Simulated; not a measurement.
**BCl3: molecular dynamics**

Aim: follow the molecule's vibrations and see whether its bonds hold. The start is relaxed first. Runs: 150 steps of 1 fs at constant energy, with velocities drawn for 100 K; 150 steps of 1 fs under a Langevin thermostat at 1000 K. SMILES of the start: ClB(Cl)Cl.

All numbers below are computed with an electronic-structure code (RKS PBE-D4/def2-SVP).

## 1. The starting structure

Bond lengths: B1–Cl2 1.860 Å, B1–Cl3 1.860 Å, B1–Cl4 1.860 Å. Angles: Cl2–B1–Cl3 120.0°, Cl2–B1–Cl4 120.0°, Cl3–B1–Cl4 120.0°.

Coordinates:

```xyz
4

B     0.0000    0.0000    0.0000
Cl    0.0000    0.0000    1.8600
Cl    1.6108    0.0000   -0.9300
Cl   -1.6108    0.0000   -0.9300
```

## 2. Preparing the start

input.yaml

```yaml
crystal:
  periodic: [false, false, false]
  atoms:
    - { symbol: B, position_ang: [0.0, 0.0, 0.0] }
    - { symbol: Cl, position_ang: [0.0, 0.0, 1.86] }
    - { symbol: Cl, position_ang: [1.6108, 0.0, -0.93] }
    - { symbol: Cl, position_ang: [-1.6108, 0.0, -0.93] }
basis:
  gaussian: { orbitals: def2-SVP }
hamiltonian:
  xc: pbe
  dispersion: d4
relax:
  f_tol: 0.02
  max_steps: 40
```

Command:

```sh
$ dft run input.yaml --threads 1 --pin off --max-ram 2048MiB --backend cpu --events-out ev --progress --plain --runs-dir out
```

Output (excerpt; [...] marks lines left out):

```text
Warning: RAYON_NUM_THREADS=1 ignored (pool sized by the plan → 1); use --threads N
[...]
Functional definition: PBE
[...]
739 factors; their error is unknown
[...]
mean field -38218.56043771 eV, -1404.5061906153 hartree, gradient 1.6e-5 eV, S^2 0.000000; 0 other end points of the search recorded, 0 dependent functions left out
[...]
reference -38218.56046174 eV, -1404.5061914983 hartree; 28, 28 occupied and 40, 40 virtual orbitals, 739 factors
relax step   1: F+E_penalty+E_count = -38218.69008050 eV  Δ(F+E_penalty+E_count) = +0.000e0 eV  max|allowed force component| = 2.296e0 eV/Å  Δτ_max = 0.0000 Å  (24 SCF iters, accepted)
[...]
relax step   3: F+E_penalty+E_count = -38219.09246543 eV  Δ(F+E_penalty+E_count) = -6.791e-2 eV  max|allowed force component| = 2.059e-1 eV/Å  Δτ_max = 0.0497 Å  (23 SCF iters, accepted)
[...]
relax step   4: F+E_penalty+E_count = -38219.09468625 eV  Δ(F+E_penalty+E_count) = -2.221e-3 eV  max|allowed force component| = 3.326e-3 eV/Å  Δτ_max = 0.0074 Å  (25 SCF iters, accepted)
739 factors; their error is unknown
mean field -38218.95946472 eV, -1404.5208545871 hartree, gradient 1.8e-5 eV, S^2 0.000000; 1 other end points of the search recorded, 0 dependent functions left out
[...]
reference -38218.95948811 eV, -1404.5208554467 hartree; 28, 28 occupied and 40, 40 virtual orbitals, 739 factors
Total energy: -38219.09470964 eV, -1404.5258247463 hartree
Atom 0 at     0.000000     0.000000    -0.000014 Å, force     0.000000    -0.000000     0.000141 eV/Å
Atom 1 at    -0.000000    -0.000000     1.752723 Å, force     0.000000     0.000000    -0.003326 eV/Å
Atom 2 at     1.517928    -0.000000    -0.876354 Å, force    -0.002880     0.000000     0.001593 eV/Å
Atom 3 at    -1.517928    -0.000000    -0.876354 Å, force     0.002880     0.000000     0.001593 eV/Å
Dipole moment:     0.000000     0.000000    -0.000018 e Å
```

It took 5.5 s on 1 thread of Intel Xeon 6975P-C (Granite Rapids), shared host; peak memory 0.13 GiB.

Relaxation path:

```csv
step,energy from step 1 (eV),largest force component (eV/Å)
1,0.0000,2.2956
2,-0.3345,1.0642
3,-0.4024,0.2059
4,-0.4046,0.0033
```

Step 1 is the start.

After: Bond lengths: B1–Cl2 1.753 Å, B1–Cl3 1.753 Å, B1–Cl4 1.753 Å. Angles: Cl2–B1–Cl3 120.0°, Cl2–B1–Cl4 120.0°, Cl3–B1–Cl4 120.0°.

## 3. Run 1

150 steps of 1 fs at constant energy, with velocities drawn for 100 K, from the relaxed start.

input.yaml

```yaml
crystal:
  periodic: [false, false, false]
  atoms:
    - { symbol: B, position_ang: [0.0, 0.0, -1.4e-05] }
    - { symbol: Cl, position_ang: [0.0, 0.0, 1.752723] }
    - { symbol: Cl, position_ang: [1.517928, 0.0, -0.876354] }
    - { symbol: Cl, position_ang: [-1.517928, 0.0, -0.876354] }
basis:
  gaussian: { orbitals: def2-SVP }
hamiltonian:
  xc: pbe
  dispersion: d4
md:
  timestep: 1.0
  n_steps: 150
  ensemble: nve
  temperature: 100.0
  initial_velocities: maxwell_boltzmann
  seed: 964894
```

Command:

```sh
$ dft run input.yaml --threads 1 --pin off --max-ram 2048MiB --backend cpu --events-out ev --progress --plain --runs-dir out
```

Output (excerpt; [...] marks lines left out):

```text
Warning: RAYON_NUM_THREADS=1 ignored (pool sized by the plan → 1); use --threads N
[...]
[... 1 set-up line as earlier in the session ...]
[...]
739 factors; their error is unknown
[...]
mean field -38218.95946471 eV, -1404.5208545871 hartree, gradient 5.3e-5 eV, S^2 0.000000; 0 other end points of the search recorded, 0 dependent functions left out
[...]
reference -38218.95948810 eV, -1404.5208554466 hartree; 28, 28 occupied and 40, 40 virtual orbitals, 739 factors
md step     0: t =     0.00 fs  T =   100.0 K  F+E_penalty+E_count = -38219.09468625 eV  E_kin = 0.025852 eV  conserved = -38219.06883425 eV  (24 SCF iters)
[...]
md step    19: t =    19.00 fs  T =    14.6 K  F+E_penalty+E_count = -38219.07256550 eV  E_kin = 0.003770 eV  conserved = -38219.06879543 eV  (17 SCF iters)
[...]
md step    38: t =    38.00 fs  T =    80.5 K  F+E_penalty+E_count = -38219.08963780 eV  E_kin = 0.020808 eV  conserved = -38219.06882971 eV  (25 SCF iters)
[...]
md step    57: t =    57.00 fs  T =    21.6 K  F+E_penalty+E_count = -38219.07436510 eV  E_kin = 0.005575 eV  conserved = -38219.06878989 eV  (18 SCF iters)
[...]
md step    74: t =    74.00 fs  T =    90.6 K  F+E_penalty+E_count = -38219.09225166 eV  E_kin = 0.023429 eV  conserved = -38219.06882264 eV  (25 SCF iters)
md step    75: t =    75.00 fs  T =    86.5 K  F+E_penalty+E_count = -38219.09119089 eV  E_kin = 0.022372 eV  conserved = -38219.06881873 eV  (25 SCF iters)
```

## 4. More of the same log: dynamics from the start

The log, continued (excerpt; [...] marks lines left out):

```text
md step    76: t =    76.00 fs  T =    81.8 K  F+E_penalty+E_count = -38219.08995249 eV  E_kin = 0.021137 eV  conserved = -38219.06881513 eV  (25 SCF iters)
[...]
md step    94: t =    94.00 fs  T =     8.0 K  F+E_penalty+E_count = -38219.07085061 eV  E_kin = 0.002065 eV  conserved = -38219.06878604 eV  (17 SCF iters)
[...]
md step   112: t =   112.00 fs  T =    73.8 K  F+E_penalty+E_count = -38219.08788323 eV  E_kin = 0.019067 eV  conserved = -38219.06881646 eV  (18 SCF iters)
[...]
md step   130: t =   130.00 fs  T =    23.8 K  F+E_penalty+E_count = -38219.07493567 eV  E_kin = 0.006151 eV  conserved = -38219.06878494 eV  (18 SCF iters)
[...]
md step   148: t =   148.00 fs  T =    78.6 K  F+E_penalty+E_count = -38219.08912556 eV  E_kin = 0.020310 eV  conserved = -38219.06881561 eV  (21 SCF iters)
[...]
md step   149: t =   149.00 fs  T =    74.9 K  F+E_penalty+E_count = -38219.08818365 eV  E_kin = 0.019368 eV  conserved = -38219.06881534 eV  (21 SCF iters)
[...]
md step   150: t =   150.00 fs  T =    70.9 K  F+E_penalty+E_count = -38219.08713657 eV  E_kin = 0.018321 eV  conserved = -38219.06881541 eV  (24 SCF iters)
Total energy: -38219.08716002 eV, -1404.5255473031 hartree
Atom 0 at     0.000696     0.003522    -0.001228 Å, force     0.273741    -0.027886    -0.037400 eV/Å
Atom 1 at    -0.013173    -0.000347     1.758772 Å, force     0.088747     0.009220    -0.205817 eV/Å
Atom 2 at     1.535864    -0.000429    -0.890527 Å, force    -0.440375     0.009699     0.277246 eV/Å
Atom 3 at    -1.522903    -0.000298    -0.867859 Å, force     0.077887     0.008967    -0.034029 eV/Å
Dipole moment:    -0.014898     0.000775     0.002100 e Å
```

Run time: 2 min. Hardware: 1 thread of Intel Xeon 6975P-C (Granite Rapids), shared host; peak memory 0.13 GiB.

## 5. The trajectory

One step in 11; energies are changes from step 0:

```
time (fs)  T (K)  potential energy change (meV/atom)  total energy change (meV/atom)
      0.0    100                                 0.0                            0.00
     11.0     40                                 3.9                            0.01
     22.0     16                                 5.5                            0.01
     33.0     72                                 1.8                            0.00
     44.0     52                                 3.1                            0.01
     55.0     20                                 5.2                            0.01
     66.0     77                                 1.5                            0.00
     77.0     77                                 1.5                            0.01
     88.0     18                                 5.3                            0.01
     99.0     32                                 4.4                            0.01
    110.0     79                                 1.4                            0.00
    121.0     40                                 3.9                            0.01
    132.0     33                                 4.3                            0.01
    143.0     89                                 0.7                            0.00
    150.0     71                                 1.9                            0.00
```

time (fs), T (K) and a bar:
```
      0.0        100 ##############################
      7.0         67 ###################
     13.0         30 #######
     20.0         14 ##
     26.0         29 #######
     33.0         72 #####################
     39.0         78 #######################
     46.0         42 ###########
     52.0         23 #####
     59.0         28 ######
     65.0         70 ####################
     72.0         96 #############################
     78.0         71 ####################
     85.0         32 ########
     91.0          8 
     98.0         25 #####
    104.0         67 ###################
    111.0         76 ######################
    117.0         56 ################
    124.0         28 ######
    130.0         24 #####
    137.0         69 ####################
    143.0         89 ##########################
    150.0         71 ####################
```

Maxima of the velocity power spectrum (cm⁻¹, relative height; resolution about 440 cm⁻¹): 440 (100), 950 (10).

## 6. Snapshots as a file

Positions (Å) and forces (eV/Å):

```xyz
4
time_fs=19.0 T=15 dE=0.0221
B     0.012   -0.019   -0.003   -0.089    0.154    0.010
Cl   -0.015    0.002    1.770    0.126   -0.051   -0.526
Cl    1.545    0.002   -0.897   -0.527   -0.051    0.341
Cl   -1.534    0.002   -0.872    0.490   -0.051    0.174
4
time_fs=38.0 T=80 dE=0.0050
B     0.010    0.002   -0.003    0.114   -0.013   -0.014
Cl   -0.019    0.000    1.746    0.149    0.004    0.115
Cl    1.529    0.000   -0.888   -0.120    0.005    0.111
Cl   -1.512    0.000   -0.857   -0.143    0.004   -0.212
4
time_fs=56.0 T=20 dE=0.0207
B     0.013    0.020   -0.003   -0.266   -0.139    0.043
Cl   -0.010   -0.002    1.731    0.090    0.047    0.576
Cl    1.506   -0.002   -0.872    0.583    0.045   -0.308
Cl   -1.500   -0.002   -0.858   -0.408    0.048   -0.311
4
time_fs=75.0 T=87 dE=0.0035
B    -0.014    0.002    0.003    0.333   -0.014   -0.051
Cl    0.007    0.000    1.760   -0.078    0.005   -0.127
Cl    1.519    0.000   -0.875   -0.245    0.005    0.118
Cl   -1.522    0.000   -0.885   -0.010    0.005    0.060
4
time_fs=94.0 T=8 dE=0.0238
B    -0.003   -0.019    0.002   -0.299    0.154    0.046
Cl    0.019    0.002    1.778   -0.127   -0.052   -0.593
Cl    1.522    0.002   -0.873   -0.192   -0.049    0.077
Cl   -1.539    0.002   -0.905    0.618   -0.053    0.470
4
time_fs=112.0 T=74 dE=0.0068
B    -0.022   -0.002    0.005    0.391    0.013   -0.059
Cl    0.017    0.000    1.751   -0.158   -0.004    0.147
Cl    1.504    0.000   -0.863    0.029   -0.004   -0.067
Cl   -1.515    0.000   -0.890   -0.262   -0.004   -0.020
4
time_fs=131.0 T=28 dE=0.0187
B     0.007    0.020   -0.001   -0.381   -0.139    0.062
Cl    0.003   -0.002    1.735   -0.008    0.047    0.497
Cl    1.498   -0.002   -0.864    0.687    0.044   -0.397
Cl   -1.504   -0.002   -0.871   -0.298    0.049   -0.163
4
time_fs=150.0 T=71 dE=0.0075
B     0.001    0.004   -0.001    0.274   -0.028   -0.037
Cl   -0.013    0.000    1.759    0.089    0.009   -0.206
Cl    1.536    0.000   -0.890   -0.440    0.010    0.277
Cl   -1.523    0.000   -0.868    0.078    0.009   -0.034
```

Reading of run 1. The temperature starts at 100 K and averages 51 K in the second half, where it ranges from 7 to 89 K; a mean near half the start is what vibrations about a minimum give, since they share energy equally between motion and strain. The total energy strays from its start by at most 0.01 meV/atom, 0.4 % of the mean kinetic energy, which is good for a step of 1 fs. No bond forms or breaks.

## 7. Run 2

150 steps of 1 fs under a Langevin thermostat at 1000 K, from the relaxed start.

input.yaml, as its differences from that of step 3:

```diff
@@ -15,5 +15,6 @@
   n_steps: 150
-  ensemble: nve
-  temperature: 100.0
+  ensemble: nvt_langevin
+  temperature: 1000.0
   initial_velocities: maxwell_boltzmann
-  seed: 964894
+  seed: 362178
+  friction: 0.001
```

Command:

```sh
$ dft run input.yaml --threads 1 --pin off --max-ram 2048MiB --backend cpu --events-out ev --progress --plain --runs-dir out
```

Output (excerpt; [...] marks lines left out):

```text
Warning: RAYON_NUM_THREADS=1 ignored (pool sized by the plan → 1); use --threads N
[...]
[... 1 set-up line as earlier in the session ...]
[...]
739 factors; their error is unknown
[...]
mean field -38218.95946471 eV, -1404.5208545871 hartree, gradient 5.3e-5 eV, S^2 0.000000; 0 other end points of the search recorded, 0 dependent functions left out
[...]
reference -38218.95948810 eV, -1404.5208554466 hartree; 28, 28 occupied and 40, 40 virtual orbitals, 739 factors
md step     0: t =     0.00 fs  T =   750.0 K  F+E_penalty+E_count = -38219.09468625 eV  E_kin = 0.387780 eV  (24 SCF iters)
[...]
md step    19: t =    19.00 fs  T =   544.9 K  F+E_penalty+E_count = -38218.99170208 eV  E_kin = 0.281727 eV  (23 SCF iters)
[...]
md step    38: t =    38.00 fs  T =   602.6 K  F+E_penalty+E_count = -38219.05569132 eV  E_kin = 0.311565 eV  (24 SCF iters)
[...]
md step    57: t =    57.00 fs  T =   480.7 K  F+E_penalty+E_count = -38219.00509785 eV  E_kin = 0.248559 eV  (23 SCF iters)
[...]
md step    74: t =    74.00 fs  T =   526.9 K  F+E_penalty+E_count = -38219.06004955 eV  E_kin = 0.272415 eV  (24 SCF iters)
md step    75: t =    75.00 fs  T =   541.1 K  F+E_penalty+E_count = -38219.06215222 eV  E_kin = 0.279759 eV  (24 SCF iters)
```

## 8. The output, continued: dynamics from the start

Output, continued (excerpt; [...] marks lines left out):

```text
md step    76: t =    76.00 fs  T =   557.4 K  F+E_penalty+E_count = -38219.06192243 eV  E_kin = 0.288179 eV  (24 SCF iters)
[...]
md step    94: t =    94.00 fs  T =   356.5 K  F+E_penalty+E_count = -38218.96746188 eV  E_kin = 0.184313 eV  (25 SCF iters)
[...]
md step   112: t =   112.00 fs  T =   617.4 K  F+E_penalty+E_count = -38219.04521380 eV  E_kin = 0.319220 eV  (24 SCF iters)
[...]
md step   130: t =   130.00 fs  T =   439.7 K  F+E_penalty+E_count = -38218.98174659 eV  E_kin = 0.227322 eV  (24 SCF iters)
[...]
md step   148: t =   148.00 fs  T =   537.5 K  F+E_penalty+E_count = -38219.04459865 eV  E_kin = 0.277885 eV  (23 SCF iters)
[...]
md step   149: t =   149.00 fs  T =   549.8 K  F+E_penalty+E_count = -38219.03455811 eV  E_kin = 0.284259 eV  (23 SCF iters)
[...]
md step   150: t =   150.00 fs  T =   507.1 K  F+E_penalty+E_count = -38219.02385610 eV  E_kin = 0.262193 eV  (24 SCF iters)
Total energy: -38219.02387936 eV, -1404.5232217818 hartree
Atom 0 at     0.031564     0.044329    -0.027740 Å, force    -1.181180     0.731339     1.066681 eV/Å
Atom 1 at    -0.379788     1.059669     1.396975 Å, force     0.549475    -0.312357    -0.447832 eV/Å
Atom 2 at     1.633608    -0.370831    -0.454813 Å, force     0.812915    -0.129719    -0.148562 eV/Å
Atom 3 at    -1.353126    -0.511915    -0.920319 Å, force    -0.181211    -0.289262    -0.470287 eV/Å
Dipole moment:     0.067595    -0.045077    -0.061814 e Å
```

Wall time 2.1 min (1 thread of Intel Xeon 6975P-C (Granite Rapids), shared host); peak memory 0.13 GiB.

## 9. The trajectory

The trajectory, every 11 steps (energies from step 0):

| time (fs) | T (K) | potential energy change (meV/atom) |
| --- | --- | --- |
| 0.0 | 750 | 0.0 |
| 11.0 | 593 | 20.9 |
| 22.0 | 553 | 27.1 |
| 33.0 | 566 | 14.4 |
| 44.0 | 636 | 13.9 |
| 55.0 | 504 | 19.4 |
| 66.0 | 363 | 24.1 |
| 77.0 | 526 | 8.8 |
| 88.0 | 424 | 20.5 |
| 99.0 | 339 | 38.7 |
| 110.0 | 619 | 14.2 |
| 121.0 | 545 | 15.2 |
| 132.0 | 398 | 33.0 |
| 143.0 | 501 | 12.2 |
| 150.0 | 507 | 17.7 |

time (fs), T (K) and a bar:
```
      0.0        750 ##############################
      7.0        642 ######################
     13.0        553 ###############
     20.0        568 ################
     26.0        531 ##############
     33.0        566 ################
     39.0        605 ###################
     46.0        613 ####################
     52.0        524 #############
     59.0        460 ########
     65.0        368 #
     72.0        499 ###########
     78.0        513 ############
     85.0        412 #####
     91.0        415 #####
     98.0        348 
    104.0        446 #######
    111.0        632 #####################
    117.0        585 ##################
    124.0        529 ##############
    130.0        440 #######
    137.0        426 ######
    143.0        501 ###########
    150.0        507 ############
```

## 10. Positions and forces

Positions (Å) and forces (eV/Å):

```xyz
4
time_fs=19.0 T=545 dE=0.1030
B     0.028   -0.125   -0.015    0.326    1.015    0.393
Cl   -0.071    0.178    1.738    0.374   -0.379   -0.438
Cl    1.583   -0.061   -0.882   -0.656   -0.305    0.417
Cl   -1.498   -0.089   -0.859   -0.044   -0.332   -0.372
4
time_fs=38.0 T=603 dE=0.0390
B     0.071   -0.007    0.003   -0.937    0.110   -0.037
Cl   -0.097    0.345    1.713    0.438   -0.026    0.051
Cl    1.584   -0.126   -0.845    0.180   -0.019    0.100
Cl   -1.462   -0.188   -0.869    0.319   -0.064   -0.114
4
time_fs=56.0 T=452 dE=0.0834
B    -0.012    0.143   -0.019    0.589   -0.946    0.009
Cl   -0.115    0.482    1.695    0.059    0.294   -0.088
Cl    1.542   -0.184   -0.805   -0.090    0.417    0.263
Cl   -1.428   -0.283   -0.929   -0.557    0.235   -0.184
4
time_fs=75.0 T=541 dE=0.0325
B    -0.021    0.069   -0.022   -0.545   -0.319    0.009
Cl   -0.138    0.626    1.647   -0.131   -0.031   -0.378
Cl    1.532   -0.215   -0.742    0.482    0.069   -0.092
Cl   -1.444   -0.348   -1.000    0.193    0.281    0.461
4
time_fs=94.0 T=356 dE=0.1272
B    -0.090   -0.085    0.015    1.029    0.991   -0.351
Cl   -0.151    0.752    1.569   -0.483   -0.438   -0.129
Cl    1.557   -0.224   -0.663   -0.469   -0.365    0.099
Cl   -1.457   -0.384   -1.033   -0.077   -0.188    0.382
4
time_fs=112.0 T=617 dE=0.0495
B    -0.048   -0.022   -0.043   -0.347    0.616    0.338
Cl   -0.211    0.844    1.489   -0.366   -0.190   -0.079
Cl    1.580   -0.261   -0.575    0.467   -0.383   -0.470
Cl   -1.449   -0.447   -1.019    0.245   -0.043    0.211
4
time_fs=131.0 T=411 dE=0.1237
B    -0.049    0.173   -0.091    0.746   -1.434   -0.117
Cl   -0.291    0.942    1.438   -0.154    0.559    0.278
Cl    1.633   -0.337   -0.507   -0.902    0.480   -0.094
Cl   -1.418   -0.505   -0.975    0.310    0.395   -0.066
4
time_fs=150.0 T=507 dE=0.0708
B     0.032    0.044   -0.028   -1.181    0.731    1.067
Cl   -0.380    1.060    1.397    0.549   -0.312   -0.448
Cl    1.634   -0.371   -0.455    0.813   -0.130   -0.149
Cl   -1.353   -0.512   -0.920   -0.181   -0.289   -0.470
```

Reading of run 2. Against a set 1000 K the second half averages 478 K with a spread of 83 K. The bonding pattern survives the run.

## 11. Results

```
                                 quantity                                    value
                  relaxation of the start                  3 moves, 0.405 eV lower
                            run 1: length                        150 steps of 1 fs
  run 1: temperature, first and last step                             100 and 71 K
          run 1: temperature, second half                mean 51 K, from 7 to 89 K
     run 1: potential energy, second half   +3 meV/atom from this run's first step
run 1: largest change of the total energy                            0.01 meV/atom
            run 1: bonds formed or broken                                        0
                            run 2: length                        150 steps of 1 fs
  run 2: temperature, first and last step                            750 and 507 K
          run 2: temperature, second half            mean 478 K, from 328 to 644 K
     run 2: potential energy, second half  +21 meV/atom from this run's first step
            run 2: bonds formed or broken                                        0
```

What this shows: Mean temperatures of the second halves: 51 K, 478 K. No bond formed or broke in any run. 150 fs on 4 atoms is far too short and small for converged averages.
